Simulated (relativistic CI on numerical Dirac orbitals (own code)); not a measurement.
# Ions with 20 electrons, Hg⁶⁰⁺ to Rn⁶⁶⁺: levels along an isoelectronic sequence, part 2 of 2

Aim: follow the lowest levels of 20-electron ions as the nuclear charge grows, with one list of configurations.

Calculated with an in-house relativistic CI code, version 2; Dirac-Coulomb-Breit CI, KLI orbitals optimised for each configuration. Earlier steps stand in the parts before.

### 5 Bi⁶³⁺ (Z = 83)

Settings, as recorded:

```ini
atom Bi  Z=83  charge=63  electrons=20
nucleus A=209  rms_radius_fm=5.5211
hamiltonian dirac-coulomb  breit=on  qed=on  c_scale=1
orbitals kli  potential=per-configuration
slater_scale 1
correlation none
mixing on
configurations
  [Ar] 3d2
  [Ar] 4s2
  [Ar] 3d 4s
  [Ne] 3s2 3p5 3d3
  [Ne] 3s 3p6 3d3
  [Ne] 3p6 3d4
  [Ar] 3d 4p
end
```

Results of the run:

```text
status: converged
levels [i, E_cm, J2, conf, term, w_term, jj, w_jj, g, tau_s]:
  - [0, 0, 4, "3s2 3p6 3d2", "3F", 0.7139, "3d3/2^2", 0.9975, 0.7637, "-"]
  - [1, 231594.62, 0, "3s2 3p6 3d2", "3P", 0.6698, "3d3/2^2", 0.9943, "-", 0.03361]
  - [2, 1013289.2, 6, "3s2 3p6 3d2", "3F", 0.9998, "3d3/2 3d5/2", 0.9998, 1.067, 5.329e-08]
  - [3, 1112997, 4, "3s2 3p6 3d2", "3P", 0.4972, "3d3/2 3d5/2", 0.997, 1.159, 1.122e-07]
  - [4, 1144768.9, 8, "3s2 3p6 3d2", "1G", 0.7348, "3d3/2 3d5/2", 0.9938, 1.05, 6.352e-05]
  - [5, 1163023.6, 2, "3s2 3p6 3d2", "3P", 0.9994, "3d3/2 3d5/2", 0.9994, 1.486, 9.193e-08]
  - [6, 2102786, 8, "3s2 3p6 3d2", "3F", 0.7348, "3d5/2^2", 0.9938, 1.169, 4.069e-08]
  - [7, 2186870.6, 4, "3s2 3p6 3d2", "1D", 0.4727, "3d5/2^2", 0.9989, 1.196, 3.903e-08]
  - [8, 2421491.1, 0, "3s2 3p6 3d2", "1S", 0.67, "3d5/2^2", 0.9943, "-", 2.865e-08]
  - [9, 2566459.3, 4, "3s2 3p5 3d3", "3D*", 0.2771, "3p3/2^3 3d3/2^3", 0.9831, 1.074, 7.381e-11]
  - [10, 2623166.4, 2, "3s2 3p5 3d3", "5D*", 0.2531, "3p3/2^3 3d3/2^3", 0.9605, 1.014, 4.93e-11]
  - [11, 2655213.8, 0, "3s2 3p5 3d3", "3P*", 0.4749, "3p3/2^3 3d3/2^3", 0.9836, "-", 9.951e-09]
  - [12, 2664154.8, 6, "3s2 3p5 3d3", "3F*", 0.2528, "3p3/2^3 3d3/2^3", 0.9875, 1.047, 1.749e-10]
  - [13, 3489877.1, 6, "3s2 3p5 3d3", "5F*", 0.385, "3p3/2^3 3d3/2^2 3d5/2", 0.9852, 1.257, 1.01e-10]
  - "... 26 more rows left out ..."
n_levels_all: 208
total_energy [Ha]: -17295.861509
configurations [conf, odd, states, E_av_cm, breit_Ha, qed_Ha, corr_Ha]:
  - ["3s2 3p6 3d2", 0, 45, 1.31446e+06, 22.62, 17.71, "-"]
  - ["3s2 3p6 4s2", 0, 1, 4.4541e+07, 22.53, 17.94, "-"]
  - ["3s2 3p6 3d 4s", 0, 20, 2.27347e+07, 22.57, 17.82, "-"]
  - ["3s2 3p5 3d3", 1, 720, 6.21659e+06, 22.39, 17.67, "-"]
  - ["3s 3p6 3d3", 0, 240, 1.15665e+07, 22.47, 17.43, "-"]
  - ["3p6 3d4", 0, 210, 2.19277e+07, 22.32, 17.16, "-"]
  - ["3s2 3p6 3d 4p", 1, 60, 2.47916e+07, 22.6, 17.73, "-"]
```

Wall time 0.23 s (1 thread, shared host).

### 6 Po⁶⁴⁺ (Z = 84)

Changes to the settings of step 5:

```diff
@@ -1,3 +1,3 @@
-atom Bi  Z=83  charge=63  electrons=20
-nucleus A=209  rms_radius_fm=5.5211
+atom Po  Z=84  charge=64  electrons=20
+nucleus A=209  rms_radius_fm=5.5628
 hamiltonian dirac-coulomb  breit=on  qed=on  c_scale=1
```

Results of the run:

```text
status: converged
levels [i, E_cm, J2, conf, term, w_term, jj, w_jj, g]:
  - [0, 0, 4, "3s2 3p6 3d2", "3F", 0.7123, "3d3/2^2", 0.9977, 0.7639]
  - [1, 235801.26, 0, "3s2 3p6 3d2", "3P", 0.6672, "3d3/2^2", 0.9947, "-"]
  - [2, 1072867.9, 6, "3s2 3p6 3d2", "3F", 0.9998, "3d3/2 3d5/2", 0.9998, 1.067]
  - [3, 1174048.8, 4, "3s2 3p6 3d2", "3P", 0.4975, "3d3/2 3d5/2", 0.9972, 1.158]
  - [4, 1206260.6, 8, "3s2 3p6 3d2", "1G", 0.7378, "3d3/2 3d5/2", 0.9943, 1.049]
  - [5, 1225252.4, 2, "3s2 3p6 3d2", "3P", 0.9995, "3d3/2 3d5/2", 0.9995, 1.486]
  - [6, 2222877.7, 8, "3s2 3p6 3d2", "3F", 0.7378, "3d5/2^2", 0.9943, 1.169]
  - [7, 2308715.9, 4, "3s2 3p6 3d2", "1D", 0.473, "3d5/2^2", 0.999, 1.196]
  - [8, 2546630.2, 0, "3s2 3p6 3d2", "1S", 0.6673, "3d5/2^2", 0.9947, "-"]
  - [9, 2608507.9, 4, "3s2 3p5 3d3", "3D*", 0.2776, "3p3/2^3 3d3/2^3", 0.9843, 1.073]
  - [10, 2667126.9, 2, "3s2 3p5 3d3", "5D*", 0.2505, "3p3/2^3 3d3/2^3", 0.9629, 1.016]
  - [11, 2698860.8, 0, "3s2 3p5 3d3", "3P*", 0.4787, "3p3/2^3 3d3/2^3", 0.985, "-"]
  - [12, 2707239, 6, "3s2 3p5 3d3", "3F*", 0.2532, "3p3/2^3 3d3/2^3", 0.9884, 1.047]
  - [13, 3589779.9, 6, "3s2 3p5 3d3", "5F*", 0.3846, "3p3/2^3 3d3/2^2 3d5/2", 0.9862, 1.256]
  - "... 26 more rows left out ..."
n_levels_all: 208
total_energy [Ha]: -17779.778353
configurations [conf, odd, states, E_av_cm, breit_Ha, qed_Ha, corr_Ha]:
  - ["3s2 3p6 3d2", 0, 45, 1.38737e+06, 23.57, 18.52, "-"]
  - ["3s2 3p6 4s2", 0, 1, 4.57951e+07, 23.48, 18.76, "-"]
  - ["3s2 3p6 3d 4s", 0, 20, 2.33959e+07, 23.52, 18.64, "-"]
  - ["3s2 3p5 3d3", 1, 720, 6.46561e+06, 23.33, 18.48, "-"]
  - ["3s 3p6 3d3", 0, 240, 1.2054e+07, 23.41, 18.23, "-"]
  - ["3p6 3d4", 0, 210, 2.28313e+07, 23.26, 17.94, "-"]
  - ["3s2 3p6 3d 4p", 1, 60, 2.55459e+07, 23.55, 18.55, "-"]
```

Wall time 0.22 s (1 thread, shared host).

### 7 At⁶⁵⁺ (Z = 85)

Changes to the settings of step 6:

```diff
@@ -1,3 +1,3 @@
-atom Po  Z=84  charge=64  electrons=20
-nucleus A=209  rms_radius_fm=5.5628
+atom At  Z=85  charge=65  electrons=20
+nucleus A=210  rms_radius_fm=5.5391
 hamiltonian dirac-coulomb  breit=on  qed=on  c_scale=1
```

Results of the run:

```text
status: converged
levels [i, E_cm, J2, conf, term, w_term, jj, w_jj, g, tau_s]:
  - [0, 0, 4, "3s2 3p6 3d2", "3F", 0.7108, "3d3/2^2", 0.9979, 0.7641, "-"]
  - [1, 240023.11, 0, "3s2 3p6 3d2", "3P", 0.6646, "3d3/2^2", 0.9951, "-", 0.03149]
  - [2, 1135047.4, 6, "3s2 3p6 3d2", "3F", 0.9998, "3d3/2 3d5/2", 0.9998, 1.067, 3.812e-08]
  - [3, 1237706.6, 4, "3s2 3p6 3d2", "3P", 0.4978, "3d3/2 3d5/2", 0.9974, 1.157, 8.079e-08]
  - [4, 1270335.2, 8, "3s2 3p6 3d2", "1G", 0.7406, "3d3/2 3d5/2", 0.9948, 1.048, 5.442e-05]
  - [5, 1290101.5, 2, "3s2 3p6 3d2", "3P", 0.9995, "3d3/2 3d5/2", 0.9995, 1.485, 6.489e-08]
  - [6, 2348178.2, 8, "3s2 3p6 3d2", "3F", 0.7406, "3d5/2^2", 0.9948, 1.169, 2.921e-08]
  - [7, 2435775, 4, "3s2 3p6 3d2", "1D", 0.4733, "3d5/2^2", 0.9991, 1.195, 2.81e-08]
  - [8, 2650742.4, 4, "3s2 3p5 3d3", "3D*", 0.2781, "3p3/2^3 3d3/2^3", 0.9853, 1.072, 6.643e-11]
  - [9, 2677008.2, 0, "3s2 3p6 3d2", "1S", 0.6648, "3d5/2^2", 0.9951, "-", 2.11e-08]
  - [10, 2711274.6, 2, "3s2 3p5 3d3", "5D*", 0.2481, "3p3/2^3 3d3/2^3", 0.9651, 1.017, 4.316e-11]
  - [11, 2742695.4, 0, "3s2 3p5 3d3", "3P*", 0.4823, "3p3/2^3 3d3/2^3", 0.9862, "-", 1.287e-08]
  - [12, 2750503.6, 6, "3s2 3p5 3d3", "3F*", 0.2536, "3p3/2^3 3d3/2^3", 0.9892, 1.047, 1.54e-10]
  - [13, 3692471.2, 6, "3s2 3p5 3d3", "5F*", 0.3841, "3p3/2^3 3d3/2^2 3d5/2", 0.9872, 1.255, 9.101e-11]
  - "... 26 more rows left out ..."
n_levels_all: 208
total_energy [Ha]: -18272.644435
configurations [conf, odd, states, E_av_cm, breit_Ha, qed_Ha, corr_Ha]:
  - ["3s2 3p6 3d2", 0, 45, 1.46341e+06, 24.55, 19.37, "-"]
  - ["3s2 3p6 4s2", 0, 1, 4.70604e+07, 24.46, 19.61, "-"]
  - ["3s2 3p6 3d 4s", 0, 20, 2.40642e+07, 24.5, 19.49, "-"]
  - ["3s2 3p5 3d3", 1, 720, 6.72456e+06, 24.3, 19.32, "-"]
  - ["3s 3p6 3d3", 0, 240, 1.25626e+07, 24.38, 19.06, "-"]
  - ["3p6 3d4", 0, 210, 2.3774e+07, 24.22, 18.75, "-"]
  - ["3s2 3p6 3d 4p", 1, 60, 2.63117e+07, 24.53, 19.39, "-"]
```

It took 0.22 s on 1 thread, shared host.

### 8 Rn⁶⁶⁺ (Z = 86)

Changes to the settings of step 7:

```diff
@@ -1,3 +1,3 @@
-atom At  Z=85  charge=65  electrons=20
-nucleus A=210  rms_radius_fm=5.5391
+atom Rn  Z=86  charge=66  electrons=20
+nucleus A=222  rms_radius_fm=5.6915
 hamiltonian dirac-coulomb  breit=on  qed=on  c_scale=1
```

Results of the run:

```text
status: converged
levels [i, E_cm, J2, conf, term, w_term, jj, w_jj, g, tau_s]:
  - [0, 0, 4, "3s2 3p6 3d2", "3F", 0.7093, "3d3/2^2", 0.998, 0.7643, "-"]
  - [1, 244261.11, 0, "3s2 3p6 3d2", "3P", 0.6622, "3d3/2^2", 0.9955, "-", 0.0305]
  - [2, 1199910.8, 6, "3s2 3p6 3d2", "3F", 0.9998, "3d3/2 3d5/2", 0.9998, 1.066, 3.235e-08]
  - [3, 1304053.4, 4, "3s2 3p6 3d2", "3P", 0.4981, "3d3/2 3d5/2", 0.9976, 1.157, 6.877e-08]
  - [4, 1337076.2, 8, "3s2 3p6 3d2", "1G", 0.7432, "3d3/2 3d5/2", 0.9952, 1.047, 4.998e-05]
  - [5, 1357654.2, 2, "3s2 3p6 3d2", "3P", 0.9995, "3d3/2 3d5/2", 0.9995, 1.485, 5.473e-08]
  - [6, 2478853.5, 8, "3s2 3p6 3d2", "3F", 0.7432, "3d5/2^2", 0.9952, 1.169, 2.483e-08]
  - [7, 2568214.2, 4, "3s2 3p6 3d2", "1D", 0.4736, "3d5/2^2", 0.9991, 1.194, 2.391e-08]
  - [8, 2693170.9, 4, "3s2 3p5 3d3", "3D*", 0.2786, "3p3/2^3 3d3/2^3", 0.9863, 1.071, 6.319e-11]
  - [9, 2755617.1, 2, "3s2 3p5 3d3", "5D*", 0.2457, "3p3/2^3 3d3/2^3", 0.9672, 1.018, 4.053e-11]
  - [10, 2786727.4, 0, "3s2 3p5 3d3", "3P*", 0.4857, "3p3/2^3 3d3/2^3", 0.9874, "-", 1.476e-08]
  - [11, 2793956.8, 6, "3s2 3p5 3d3", "3F*", 0.2539, "3p3/2^3 3d3/2^3", 0.99, 1.046, 1.45e-10]
  - [12, 2812791.8, 0, "3s2 3p6 3d2", "1S", 0.6624, "3d5/2^2", 0.9955, "-", 1.815e-08]
  - [13, 3798041.1, 6, "3s2 3p5 3d3", "5F*", 0.3836, "3p3/2^3 3d3/2^2 3d5/2", 0.9881, 1.253, 8.656e-11]
  - "... 26 more rows left out ..."
n_levels_all: 208
total_energy [Ha]: -18774.068346
configurations [conf, odd, states, E_av_cm, breit_Ha, qed_Ha, corr_Ha]:
  - ["3s2 3p6 3d2", 0, 45, 1.54266e+06, 25.56, 20.23, "-"]
  - ["3s2 3p6 4s2", 0, 1, 4.8338e+07, 25.46, 20.49, "-"]
  - ["3s2 3p6 3d 4s", 0, 20, 2.47404e+07, 25.51, 20.36, "-"]
  - ["3s2 3p5 3d3", 1, 720, 6.99378e+06, 25.3, 20.18, "-"]
  - ["3s 3p6 3d3", 0, 240, 1.30911e+07, 25.38, 19.91, "-"]
  - ["3p6 3d4", 0, 210, 2.47533e+07, 25.22, 19.59, "-"]
  - ["3s2 3p6 3d 4p", 1, 60, 2.70892e+07, 25.53, 20.26, "-"]
```

It took 0.23 s on 1 thread, shared host.

### 9 The sequence in one table

```csv
ion,lowest level,LS (%),jj (%),excitation 1 (eV),excitation 2 (eV),excitation 3 (eV)
Hg⁶⁰⁺,3d2 [3d3/2^2] J=2,72,100,27.16,105.31,117.13
Tl⁶¹⁺,3d2 [3d3/2^2] J=2,72,100,27.68,111.79,123.79
Pb⁶²⁺,3d2 [3d3/2^2] J=2,72,100,28.19,118.56,130.74
Bi⁶³⁺,3d2 [3d3/2^2] J=2,71,100,28.71,125.63,137.99
Po⁶⁴⁺,3d2 [3d3/2^2] J=2,71,100,29.24,133.02,145.56
At⁶⁵⁺,3d2 [3d3/2^2] J=2,71,100,29.76,140.73,153.46
Rn⁶⁶⁺,3d2 [3d3/2^2] J=2,71,100,30.28,148.77,161.68
```

Levels followed by label (eV):

```csv
Z,3d2 [3d3/2^2] J=2,3d2 [3d3/2^2] J=0,3d2 3F3,3d2 [3d3/2 3d5/2] J=4,3d2 3P1,3d2 [3d5/2^2] J=4
80,0.00,27.16,105.31,120.89,122.91,219.73
81,0.00,27.68,111.79,127.61,129.70,232.80
82,0.00,28.19,118.56,134.62,136.80,246.45
83,0.00,28.71,125.63,141.93,144.20,260.71
84,0.00,29.24,133.02,149.56,151.91,275.60
85,0.00,29.76,140.73,157.50,159.95,291.14
86,0.00,30.28,148.77,165.78,168.33,307.34
```

### 10 Results

This closing draws on all 2 parts.

| quantity | value |
| --- | --- |
| lowest level, first ion | 3d2 [3d3/2^2] J=2 |
| lowest level, last ion | 3d2 [3d3/2^2] J=2 |
| changes of the lowest level | none |
| interval 3F2 to 3F3 | 849400 to 1.200e+06 cm⁻¹ |
| mean jj purity of the low levels | 100 % |

The lowest level stays 3d2 [3d3/2^2] J=2 throughout. The fine-structure interval of 3d2 3F grows as about Z to the power 4.8 over this range, steeper than the fourth power of a bare nucleus: screening and higher orders in (Zα)² of the Dirac splitting both add to it. Only the listed configurations are in the model.
